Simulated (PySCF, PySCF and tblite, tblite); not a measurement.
# C₆H₁₃N: conformers and averaged spectra, part 3 of 4

PySCF and tblite. Atoms count from 0.

## 16. Couplings, conformer 1: B3LYP/pcSseg-1+pcJ-1

Job settings and geometry (Å):

```
{"job": {"xc": "B3LYP", "basis": {"default": "pcSseg-1", "H": "pcJ-1"}, "nuclei": ["H", "F", "P", "Si", "B"], "kind": "j"}, "charge": 0, "multiplicity": 1}
N      2.427493    -0.708133     0.197233
C      1.024745    -0.419192     0.432841
C      0.175381    -1.616584     0.016884
C     -1.310479    -1.387734     0.269756
C     -1.806614    -0.113398    -0.405891
C     -0.973643     1.093861     0.011995
C      0.510808     0.856179    -0.244476
H      3.001753     0.083297     0.484089
H      2.587572    -0.817678    -0.804660
H      0.899384    -0.290459     1.525481
H      0.338738    -1.800146    -1.062675
H      0.539604    -2.512461     0.543062
H     -1.484267    -1.311398     1.358438
H     -1.892938    -2.257674    -0.074006
H     -2.871154     0.055066    -0.175651
H     -1.741299    -0.235557    -1.502486
H     -1.128507     1.285539     1.089464
H     -1.314524     2.000499    -0.513652
H      0.688207     0.762621    -1.333042
H      1.107336     1.720563     0.095128
```

What it wrote:

```text
coarse grid: 15640 points
cycle   1  E = -291.0800404217  dE =  6.135e-01  |g| = 5.519e-01  |ddm| = 3.338e+00
cycle   2  E = -291.0298668900  dE =  5.017e-02  |g| = 7.237e-01  |ddm| = 1.228e+00
cycle   3  E = -291.1594708877  dE = -1.296e-01  |g| = 5.068e-02  |ddm| = 7.206e-01
cycle   4  E = -291.1599659204  dE = -4.950e-04  |g| = 1.633e-02  |ddm| = 7.091e-02
cycle   5  E = -291.1600128759  dE = -4.696e-05  |g| = 7.982e-03  |ddm| = 1.946e-02
cycle   6  E = -291.1600267679  dE = -1.389e-05  |g| = 9.474e-04  |ddm| = 6.086e-03
cycle   7  E = -291.1600269411  dE = -1.732e-07  |g| = 3.640e-04  |ddm| = 1.181e-03
final grid: 148080 points
cycle   8  E = -291.2175844924  dE = -6.015e-05  |g| = 6.940e-03  |ddm| = 3.400e-02
cycle   9  E = -291.2175756097  dE =  8.883e-06  |g| = 9.147e-03  |ddm| = 1.419e-02
cycle  10  E = -291.2175965934  dE = -2.098e-05  |g| = 5.146e-04  |ddm| = 8.357e-03
cycle  11  E = -291.2175966481  dE = -5.471e-08  |g| = 1.698e-04  |ddm| = 8.167e-04
cycle  12  E = -291.2175966527  dE = -4.584e-09  |g| = 8.391e-05  |ddm| = 1.836e-04
cycle  13  E = -291.2175966541  dE = -1.424e-09  |g| = 9.085e-06  |ddm| = 6.633e-05
cycle  14  E = -291.2175966541  dE = -1.626e-11  |g| = 3.596e-06  |ddm| = 1.231e-05
converged SCF energy = -291.2175966541

Indirect spin-spin couplings (Hz)
  i      j    bonds     total        FC       PSO       DSO        SD
  7 H    8 H    2    -10.874   -11.320     4.343    -3.897         -
  7 H    9 H    3      2.783     2.875     0.308    -0.401         -
  7 H   10 H    4     -0.470    -0.194     1.657    -1.933         -
  7 H   11 H    4     -0.450    -0.160     1.620    -1.910         -
  7 H   12 H    5     -0.318    -0.151     0.913    -1.081         -
  7 H   13 H    5      0.365     0.571     1.274    -1.480         -
  7 H   14 H    6     -0.179     0.008     1.032    -1.219         -
  7 H   15 H    6     -0.162     0.011     0.864    -1.037         -
  7 H   18 H    4     -0.366    -0.220     0.284    -0.431         -
  8 H    9 H    3     16.521    16.989     2.992    -3.460         -
  8 H   11 H    4     -0.356    -0.223     0.410    -0.543         -
  8 H   13 H    5     -0.186    -0.057     0.785    -0.914         -
  8 H   14 H    6     -0.193    -0.021     0.946    -1.118         -
  8 H   17 H    5     -0.247    -0.104     0.781    -0.923         -
  8 H   19 H    4     -0.430    -0.259     0.415    -0.586         -
  9 H   10 H    3     11.977    12.372     2.157    -2.553         -
  9 H   11 H    3      4.130     4.133    -0.077     0.074         -
  9 H   13 H    4     -0.534    -0.330     1.171    -1.374         -
  9 H   15 H    5     -0.224     0.014     1.155    -1.393         -
  9 H   17 H    4     -0.731    -0.532     1.170    -1.370         -
  9 H   18 H    3     11.329    11.722     2.141    -2.534         -
  9 H   19 H    3      4.262     4.267    -0.040     0.034         -
 10 H   11 H    2    -14.500   -14.549     1.682    -1.633         -
 10 H   12 H    3     14.202    14.579     2.178    -2.555         -
 10 H   13 H    3      4.247     4.294     0.042    -0.089         -
 10 H   14 H    4     -0.525    -0.307     1.213    -1.431         -
 10 H   16 H    5     -0.258    -0.009     1.199    -1.448         -
 10 H   19 H    4     -0.542    -0.313     1.244    -1.473         -
 11 H   12 H    3      4.009     4.053     0.058    -0.102         -
 11 H   13 H    3      3.478     3.568     0.216    -0.306         -
 11 H   14 H    4      1.344     1.555     1.441    -1.652         -
 11 H   15 H    4     -0.590    -0.373     1.221    -1.437         -
 11 H   17 H    5      0.229     0.484     1.448    -1.703         -
 11 H   18 H    4     -0.519    -0.302     1.266    -1.483         -
 11 H   19 H    4      2.016     2.265     1.512    -1.760         -
 12 H   13 H    2    -15.047   -15.041     1.844    -1.850         -
 12 H   14 H    3      4.151     4.207     0.096    -0.153         -
 12 H   15 H    3     14.224    14.616     2.228    -2.620         -
 12 H   17 H    4     -0.536    -0.308     1.241    -1.468         -
 12 H   18 H    5     -0.257    -0.009     1.204    -1.452         -
 13 H   14 H    3      3.153     3.255     0.254    -0.356         -
 13 H   15 H    3      4.169     4.228     0.096    -0.155         -
 13 H   16 H    4     -0.546    -0.318     1.242    -1.470         -
 13 H   17 H    4      1.777     1.992     1.466    -1.681         -
 13 H   19 H    5      0.186     0.444     1.443    -1.701         -
 14 H   15 H    2    -14.790   -14.780     1.866    -1.876         -
 14 H   16 H    3      4.125     4.183     0.101    -0.159         -
 14 H   17 H    3      3.161     3.264     0.256    -0.359         -
 14 H   18 H    4     -0.522    -0.302     1.217    -1.436         -
 14 H   19 H    4      1.257     1.468     1.437    -1.649         -
 15 H   16 H    3     14.188    14.580     2.230    -2.621         -
 15 H   17 H    3      4.116     4.178     0.100    -0.161         -
 15 H   19 H    4     -0.574    -0.354     1.207    -1.426         -
 16 H   17 H    2    -15.024   -15.021     1.850    -1.853         -
 16 H   18 H    3     14.293    14.673     2.177    -2.557         -
 16 H   19 H    3      3.928     3.968     0.048    -0.088         -
 17 H   18 H    3      4.151     4.206     0.066    -0.121         -
 17 H   19 H    3      3.451     3.536     0.183    -0.268         -
 18 H   19 H    2    -13.913   -13.976     1.691    -1.628         -
```

Wall time 49 s (1 thread of Intel Xeon Platinum 8559C, shared host); peak memory 1.2 GiB.

In short: HOMO -6.42 eV, LUMO 1.13 eV; dipole 1.30 D.

## 17. Couplings, conformer 2: B3LYP/pcSseg-1+pcJ-1

Job settings and geometry (Å):

```
{"job": {"xc": "B3LYP", "basis": {"default": "pcSseg-1", "H": "pcJ-1"}, "nuclei": ["H", "F", "P", "Si", "B"], "kind": "j"}, "charge": 0, "multiplicity": 1}
N     -2.381682    -0.379756    -0.595181
C     -1.136560    -0.094754     0.092916
C     -0.464506     1.119933    -0.540129
C      0.897499     1.408434     0.079855
C      1.809697     0.188295     0.006786
C      1.148632    -1.033222     0.636587
C     -0.214934    -1.308289     0.013970
H     -3.018110     0.411543    -0.516347
H     -2.853064    -1.170301    -0.158772
H     -1.279141     0.137320     1.174324
H     -0.358684     0.919307    -1.621033
H     -1.124476     2.000294    -0.448279
H      0.764413     1.698488     1.138039
H      1.366645     2.271747    -0.419254
H      2.775009     0.398826     0.495373
H      2.036724    -0.029755    -1.052357
H      1.027797    -0.860602     1.721588
H      1.797540    -1.918251     0.536014
H     -0.102731    -1.575601    -1.051775
H     -0.695215    -2.172977     0.504639
```

What it wrote:

```text
coarse grid: 15640 points
cycle   1  E = -291.0789411720  dE =  6.236e-01  |g| = 5.567e-01  |ddm| = 3.355e+00
cycle   2  E = -291.0215491202  dE =  5.739e-02  |g| = 7.478e-01  |ddm| = 1.197e+00
cycle   3  E = -291.1594306618  dE = -1.379e-01  |g| = 4.728e-02  |ddm| = 7.116e-01
cycle   4  E = -291.1598541534  dE = -4.235e-04  |g| = 1.574e-02  |ddm| = 6.641e-02
cycle   5  E = -291.1598980623  dE = -4.391e-05  |g| = 7.822e-03  |ddm| = 1.959e-02
cycle   6  E = -291.1599118619  dE = -1.380e-05  |g| = 6.919e-04  |ddm| = 6.045e-03
cycle   7  E = -291.1599119554  dE = -9.349e-08  |g| = 2.632e-04  |ddm| = 8.498e-04
final grid: 148080 points
cycle   8  E = -291.2175426437  dE = -5.619e-05  |g| = 6.803e-03  |ddm| = 3.001e-02
cycle   9  E = -291.2175333188  dE =  9.325e-06  |g| = 9.139e-03  |ddm| = 1.365e-02
cycle  10  E = -291.2175543650  dE = -2.105e-05  |g| = 4.825e-04  |ddm| = 8.143e-03
cycle  11  E = -291.2175544139  dE = -4.897e-08  |g| = 1.411e-04  |ddm| = 7.634e-04
cycle  12  E = -291.2175544170  dE = -3.023e-09  |g| = 7.793e-05  |ddm| = 1.738e-04
cycle  13  E = -291.2175544182  dE = -1.221e-09  |g| = 7.258e-06  |ddm| = 6.205e-05
cycle  14  E = -291.2175544182  dE = -1.160e-11  |g| = 3.242e-06  |ddm| = 1.115e-05
converged SCF energy = -291.2175544182

Indirect spin-spin couplings (Hz)
  i      j    bonds     total        FC       PSO       DSO        SD
  7 H    8 H    2    -10.648   -11.059     4.476    -4.065         -
  7 H    9 H    3      2.631     2.795     0.348    -0.512         -
  7 H   10 H    4     -0.282    -0.183     0.265    -0.364         -
  7 H   14 H    6     -0.159     0.025     1.049    -1.233         -
  7 H   16 H    5     -0.342    -0.168     0.932    -1.106         -
  7 H   17 H    5      0.316     0.527     1.278    -1.488         -
  7 H   18 H    4     -0.485    -0.196     1.649    -1.938         -
  7 H   19 H    4     -0.447    -0.166     1.627    -1.908         -
  8 H    9 H    3      2.578     2.744     0.354    -0.520         -
  8 H   10 H    4     -0.488    -0.200     1.645    -1.933         -
  8 H   11 H    4     -0.449    -0.168     1.631    -1.912         -
  8 H   12 H    5     -0.342    -0.168     0.934    -1.108         -
  8 H   13 H    5      0.319     0.529     1.278    -1.489         -
  8 H   14 H    6     -0.159     0.025     1.049    -1.233         -
  8 H   18 H    4     -0.280    -0.183     0.254    -0.351         -
  9 H   10 H    3     11.195    11.576     2.164    -2.544         -
  9 H   11 H    3      4.437     4.462    -0.054     0.030         -
  9 H   13 H    4     -0.647    -0.447     1.170    -1.371         -
  9 H   15 H    5     -0.218     0.019     1.152    -1.389         -
  9 H   17 H    4     -0.647    -0.446     1.171    -1.371         -
  9 H   18 H    3     11.198    11.578     2.164    -2.544         -
  9 H   19 H    3      4.436     4.460    -0.055     0.031         -
 10 H   11 H    2    -14.321   -14.371     1.685    -1.634         -
 10 H   12 H    3     14.780    15.158     2.190    -2.568         -
 10 H   13 H    3      4.201     4.260     0.089    -0.149         -
 10 H   14 H    4     -0.544    -0.324     1.223    -1.442         -
 10 H   16 H    5     -0.264    -0.013     1.208    -1.458         -
 10 H   19 H    4     -0.550    -0.325     1.254    -1.479         -
 11 H   12 H    3      3.923     3.963     0.043    -0.083         -
 11 H   13 H    3      3.547     3.626     0.168    -0.248         -
 11 H   14 H    4      1.220     1.430     1.436    -1.646         -
 11 H   15 H    4     -0.578    -0.361     1.208    -1.424         -
 11 H   17 H    5      0.216     0.474     1.446    -1.704         -
 11 H   18 H    4     -0.552    -0.327     1.254    -1.479         -
 11 H   19 H    4      2.102     2.355     1.513    -1.767         -
 12 H   13 H    2    -14.948   -14.946     1.849    -1.851         -
 12 H   14 H    3      4.162     4.218     0.094    -0.150         -
 12 H   15 H    3     14.227    14.618     2.229    -2.620         -
 12 H   17 H    4     -0.555    -0.329     1.246    -1.472         -
 12 H   18 H    5     -0.263    -0.013     1.208    -1.458         -
 13 H   14 H    3      3.153     3.256     0.259    -0.362         -
 13 H   15 H    3      4.173     4.232     0.092    -0.150         -
 13 H   16 H    4     -0.555    -0.328     1.245    -1.472         -
 13 H   17 H    4      1.608     1.824     1.466    -1.682         -
 13 H   19 H    5      0.214     0.472     1.446    -1.704         -
 14 H   15 H    2    -14.702   -14.691     1.872    -1.884         -
 14 H   16 H    3      4.166     4.222     0.093    -0.150         -
 14 H   17 H    3      3.153     3.256     0.259    -0.362         -
 14 H   18 H    4     -0.544    -0.325     1.223    -1.442         -
 14 H   19 H    4      1.215     1.425     1.436    -1.646         -
 15 H   16 H    3     14.236    14.628     2.229    -2.621         -
 15 H   17 H    3      4.177     4.235     0.092    -0.151         -
 15 H   19 H    4     -0.579    -0.362     1.208    -1.425         -
 16 H   17 H    2    -14.943   -14.941     1.849    -1.851         -
 16 H   18 H    3     14.782    15.159     2.189    -2.567         -
 16 H   19 H    3      3.937     3.977     0.041    -0.081         -
 17 H   18 H    3      4.205     4.264     0.089    -0.148         -
 17 H   19 H    3      3.541     3.620     0.168    -0.248         -
 18 H   19 H    2    -14.322   -14.372     1.684    -1.634         -
```

It took 44 s on 1 thread of Intel Xeon Platinum 8559C, shared host; peak memory 1.2 GiB.

In short: HOMO -6.47 eV, LUMO 1.05 eV; dipole 1.25 D.

## 18. Couplings, conformer 3: B3LYP/pcSseg-1+pcJ-1

Job settings and geometry (Å):

```
{"job": {"xc": "B3LYP", "basis": {"default": "pcSseg-1", "H": "pcJ-1"}, "nuclei": ["H", "F", "P", "Si", "B"], "kind": "j"}, "charge": 0, "multiplicity": 1}
N      1.982917     0.417342     0.683823
C      1.228419     0.105915    -0.521205
C      0.755119     1.400306    -1.186893
C     -0.372384     2.077988    -0.411521
C     -1.542143     1.125988    -0.178340
C     -1.084539    -0.165714     0.492820
C      0.031919    -0.835111    -0.302174
H      2.293335    -0.441690     1.135096
H      1.392573     0.892877     1.363918
H      1.931720    -0.390545    -1.212288
H      1.615053     2.078840    -1.297200
H      0.395537     1.161602    -2.202882
H     -0.710654     2.978208    -0.949593
H      0.007230     2.440482     0.561321
H     -2.004120     0.879199    -1.151850
H     -2.326432     1.616546     0.420904
H     -1.932286    -0.857554     0.621955
H     -0.721814     0.061232     1.512332
H      0.373573    -1.754095     0.204607
H     -0.361754    -1.150848    -1.285249
```

What it wrote:

```text
coarse grid: 15640 points
cycle   1  E = -291.0771230201  dE =  6.072e-01  |g| = 5.550e-01  |ddm| = 3.330e+00
cycle   2  E = -291.0218263796  dE =  5.530e-02  |g| = 7.430e-01  |ddm| = 1.221e+00
cycle   3  E = -291.1568301293  dE = -1.350e-01  |g| = 6.249e-02  |ddm| = 7.372e-01
cycle   4  E = -291.1576046171  dE = -7.745e-04  |g| = 1.581e-02  |ddm| = 8.158e-02
cycle   5  E = -291.1576482115  dE = -4.359e-05  |g| = 7.984e-03  |ddm| = 2.052e-02
cycle   6  E = -291.1576628606  dE = -1.465e-05  |g| = 8.102e-04  |ddm| = 6.870e-03
cycle   7  E = -291.1576630058  dE = -1.452e-07  |g| = 2.520e-04  |ddm| = 1.145e-03
final grid: 148080 points
cycle   8  E = -291.2149791903  dE = -6.770e-05  |g| = 7.021e-03  |ddm| = 3.673e-02
cycle   9  E = -291.2149694743  dE =  9.716e-06  |g| = 9.435e-03  |ddm| = 1.430e-02
cycle  10  E = -291.2149914692  dE = -2.199e-05  |g| = 6.030e-04  |ddm| = 8.581e-03
cycle  11  E = -291.2149915479  dE = -7.874e-08  |g| = 1.132e-04  |ddm| = 8.915e-04
cycle  12  E = -291.2149915504  dE = -2.456e-09  |g| = 5.006e-05  |ddm| = 1.636e-04
cycle  13  E = -291.2149915509  dE = -5.648e-10  |g| = 8.599e-06  |ddm| = 4.522e-05
converged SCF energy = -291.2149915509

Indirect spin-spin couplings (Hz)
  i      j    bonds     total        FC       PSO       DSO        SD
  7 H    8 H    2    -10.607   -11.080     4.184    -3.711         -
  7 H    9 H    3      2.609     2.719     0.361    -0.471         -
  7 H   10 H    4     -0.182     0.100     1.643    -1.925         -
  7 H   11 H    4      2.384     2.675     1.750    -2.040         -
  7 H   12 H    5     -0.380    -0.127     1.478    -1.731         -
  7 H   13 H    5     -0.283    -0.125     0.953    -1.111         -
  7 H   14 H    6     -0.236    -0.013     1.167    -1.390         -
  7 H   15 H    6     -0.224    -0.025     0.991    -1.190         -
  7 H   19 H    4     -0.671    -0.440     1.219    -1.450         -
  8 H    9 H    3     17.413    17.873     2.975    -3.435         -
  8 H   10 H    4     -0.363    -0.246     0.168    -0.285         -
  8 H   11 H    4     -0.811    -0.501     1.522    -1.832         -
  8 H   12 H    5     -0.264    -0.163     0.623    -0.723         -
  8 H   14 H    6     -0.279    -0.098     0.816    -0.997         -
  8 H   16 H    5     -0.191    -0.071     0.636    -0.756         -
  8 H   17 H    5      0.177    -0.326    -2.845     3.348         -
  8 H   18 H    4     -0.464    -0.277     0.315    -0.502         -
  8 H   19 H    4     -0.936    -0.592     1.459    -1.803         -
  9 H   10 H    3      2.928     2.976     0.102    -0.150         -
  9 H   11 H    3      5.081     5.047    -0.302     0.337         -
  9 H   13 H    4     -0.898    -0.626     1.356    -1.628         -
  9 H   15 H    5      0.594     0.858     1.439    -1.703         -
  9 H   16 H    4      0.441     0.651     1.423    -1.633         -
  9 H   17 H    4     -0.911    -0.640     1.338    -1.610         -
  9 H   18 H    3      3.224     3.272     0.124    -0.172         -
  9 H   19 H    3      3.483     3.451    -0.263     0.295         -
 10 H   11 H    2    -14.612   -14.614     1.809    -1.807         -
 10 H   12 H    3      3.114     3.195     0.202    -0.284         -
 10 H   13 H    3      4.242     4.268    -0.032     0.006         -
 10 H   14 H    4     -0.585    -0.370     1.227    -1.443         -
 10 H   15 H    4      1.471     1.683     1.445    -1.656         -
 10 H   16 H    5      0.430     0.685     1.470    -1.725         -
 10 H   18 H    4      2.193     2.442     1.518    -1.767         -
 11 H   12 H    3      4.855     4.897     0.039    -0.082         -
 11 H   13 H    3     15.282    15.659     2.171    -2.548         -
 11 H   15 H    4     -0.594    -0.371     1.231    -1.454         -
 11 H   17 H    5     -0.260     0.000     1.205    -1.465         -
 11 H   19 H    4      0.445     0.248    -1.317     1.514         -
 12 H   13 H    2    -15.663   -15.696     1.734    -1.700         -
 12 H   14 H    3      4.370     4.420     0.065    -0.115         -
 12 H   15 H    3      3.100     3.202     0.252    -0.354         -
 12 H   16 H    4      1.568     1.784     1.455    -1.671         -
 12 H   17 H    4     -0.573    -0.352     1.230    -1.452         -
 12 H   18 H    5      0.423     0.682     1.458    -1.717         -
 13 H   14 H    3     14.461    14.843     2.182    -2.563         -
 13 H   15 H    3      4.270     4.310     0.031    -0.071         -
 13 H   16 H    4     -0.581    -0.361     1.219    -1.439         -
 13 H   19 H    5     -0.266    -0.003     1.209    -1.472         -
 14 H   15 H    2    -14.783   -14.775     1.849    -1.856         -
 14 H   16 H    3      4.059     4.118     0.098    -0.157         -
 14 H   17 H    3     14.422    14.804     2.186    -2.568         -
 14 H   18 H    4     -0.570    -0.355     1.201    -1.416         -
 15 H   16 H    3      3.327     3.427     0.228    -0.328         -
 15 H   17 H    3      4.029     4.077     0.057    -0.105         -
 15 H   18 H    4      1.447     1.662     1.441    -1.656         -
 15 H   19 H    4     -0.557    -0.333     1.224    -1.448         -
 16 H   17 H    2    -15.227   -15.254     1.753    -1.726         -
 16 H   18 H    3      3.315     3.394     0.159    -0.237         -
 16 H   19 H    3      4.342     4.400     0.094    -0.152         -
 17 H   18 H    3      3.963     3.998     0.006    -0.041         -
 17 H   19 H    3     15.060    15.444     2.170    -2.553         -
 18 H   19 H    2    -14.875   -14.913     1.750    -1.712         -
```

Wall time 40 s (1 thread of Intel Xeon Platinum 8559C, shared host); peak memory 1.3 GiB.

In short: HOMO -6.42 eV, LUMO 0.86 eV; dipole 1.29 D.

[end of part 3 of 4]
